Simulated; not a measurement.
# Mo3Pt: a trial structure relaxed

Where does Mo3Pt go from the start given, Na3As type (P6_3/mmc, No. 194)?


Program: an electronic-structure code. Level of theory: DFT PBE, scalar-relativistic, plane waves, PAW. These are calculated values, not measurements.

## Step 1: The system as given

Symmetry: P6_3/mmc, No. 194, hexagonal system. The conventional cell has a = 4.470 Å, b = 4.470 Å, c = 7.810 Å, α = 90.00°, β = 90.00°, γ = 120.00°. Mo (site symmetry -6m2) has 3 Pt at 2.58 Å and 6 Mo at 2.89 Å as nearest neighbours. Mo (site symmetry 3m) has 4 Pt at 2.60 to 2.89 Å and 7 Mo at 2.60 to 2.89 Å as nearest neighbours. Pt (site symmetry -6m2) is surrounded by 11 Mo at 2.58 to 2.89 Å.

Coordinates:

```cif
data_structure
_symmetry_space_group_name_H-M 'P 1'
_symmetry_Int_Tables_number 1
_cell_length_a 4.4703
_cell_length_b 4.4703
_cell_length_c 7.8097
_cell_angle_alpha 90.000
_cell_angle_beta 90.000
_cell_angle_gamma 120.000
_cell_volume 135.16
loop_
_atom_site_label
_atom_site_type_symbol
_atom_site_fract_x
_atom_site_fract_y
_atom_site_fract_z
_atom_site_occupancy
Mo1 Mo 0.00000 0.00000 0.25000 1
Mo2 Mo 0.00000 0.00000 0.75000 1
Mo3 Mo 0.33333 0.66667 0.58330 1
Mo4 Mo 0.66667 0.33333 0.08330 1
Mo5 Mo 0.33333 0.66667 0.91670 1
Mo6 Mo 0.66667 0.33333 0.41670 1
Pt1 Pt 0.33333 0.66667 0.25000 1
Pt2 Pt 0.66667 0.33333 0.75000 1
```

## Step 2: Probe: one point at the start

Contents of input.yaml:

```yaml
crystal:
  lattice:
    - [4.4703118478, 0.0, 0.0]
    - [-2.2351559239, 3.8714036231, 0.0]
    - [0.0, 0.0, 7.8097451797]
  atoms:
    - { symbol: Mo, position: [0.0, 0.0, 0.25] }
    - { symbol: Mo, position: [0.0, 0.0, 0.75] }
    - { symbol: Mo, position: [0.3333333333, 0.6666666667, 0.5833] }
    - { symbol: Mo, position: [0.6666666667, 0.3333333333, 0.0833] }
    - { symbol: Mo, position: [0.3333333333, 0.6666666667, 0.9167] }
    - { symbol: Mo, position: [0.6666666667, 0.3333333333, 0.4167] }
    - { symbol: Pt, position: [0.3333333333, 0.6666666667, 0.25] }
    - { symbol: Pt, position: [0.6666666667, 0.3333333333, 0.75] }
basis:
  ecutwfc: 420
kpoints:
  mp_grid: { grid: [6, 6, 4] }
hamiltonian:
  xc: pbe
scf:
  occupations: { method: gaussian, width: 0.1 }
  lower_state_search: "off"
output:
  forces: true
  stress: true
  eigenvalues: true
```

Command:

```bash
$ dft run input.yaml --threads 1 --pin off --max-ram 2560MiB --backend cpu --events-out ev --progress --plain --runs-dir out
```

Log, shortened:

```text
Warning: RAYON_NUM_THREADS=1 ignored (pool sized by the plan → 1); use --threads N
[...]
Pseudopotentials: kind: paw
Pseudopotential: Mo, paw, valence charge 14, recommended cutoff 420 eV (normal), Mo.paw
Pseudopotential: Pt, paw, valence charge 18, recommended cutoff 420 eV (normal), Pt.paw
Functional definition: PBE
[...]
Crystal: 8 atoms, lattice volume = 135.158 Å³
Basis set: ecut = 420 eV, 2637 PW (Γ), exchange–correlation on 60×60×108 points (8 copies of the dense FFT grid, shifted against one another)
Bands: 72, of which v1, the nominal top of the filled ones, is band 60 counted from 1 (59 counted from 0)
Symmetry: 24 space group operations
Space group: P63/mmc (ITA 194), of the structure as read, at distance tolerance 5.1e-5 Å
[...]
Entropy (-TS):   -0.017393 eV (-2.174 meV/atom)
Fermi energy:    19.790449 eV
[...]
--- Forces (eV/Å), atoms counted from 1 ---
  atom   1  Mo     0.00000000     0.00000000    -0.00000000
  atom   2  Mo    -0.00000000    -0.00000000     0.00000000
  atom   3  Mo     0.00000000     0.00000000    -0.30195424
  atom   4  Mo    -0.00000000     0.00000000    -0.30195424
  atom   5  Mo     0.00000000    -0.00000000     0.30195424
  atom   6  Mo    -0.00000000    -0.00000000     0.30195424
  atom   7  Pt    -0.00000000     0.00000000     0.00000000
  atom   8  Pt     0.00000000    -0.00000000    -0.00000000
[...]
--- Stress (GPa, compression-positive) ---
       -4.268910       0.000000       0.000000
       -0.000000      -4.268910       0.000000
        0.000000       0.000000       2.571525
  P = ⅓ Tr σ = -1.9888 GPa (-19.888 kbar)
--- Band table (eV; the first three rows and the last of 21) ---
[...]
```

It took 13 s on 1 thread of Intel Xeon Platinum 8259CL at 2.50GHz (Skylake/Cascade Lake), shared host; peak memory 0.53 GiB.

From the probe: pressure -2.0 GPa, largest force 0.30 eV/Å, gap on this mesh none (metal). By this gap the next run takes a mesh of 12×12×6.

[end of part 1 of 2]
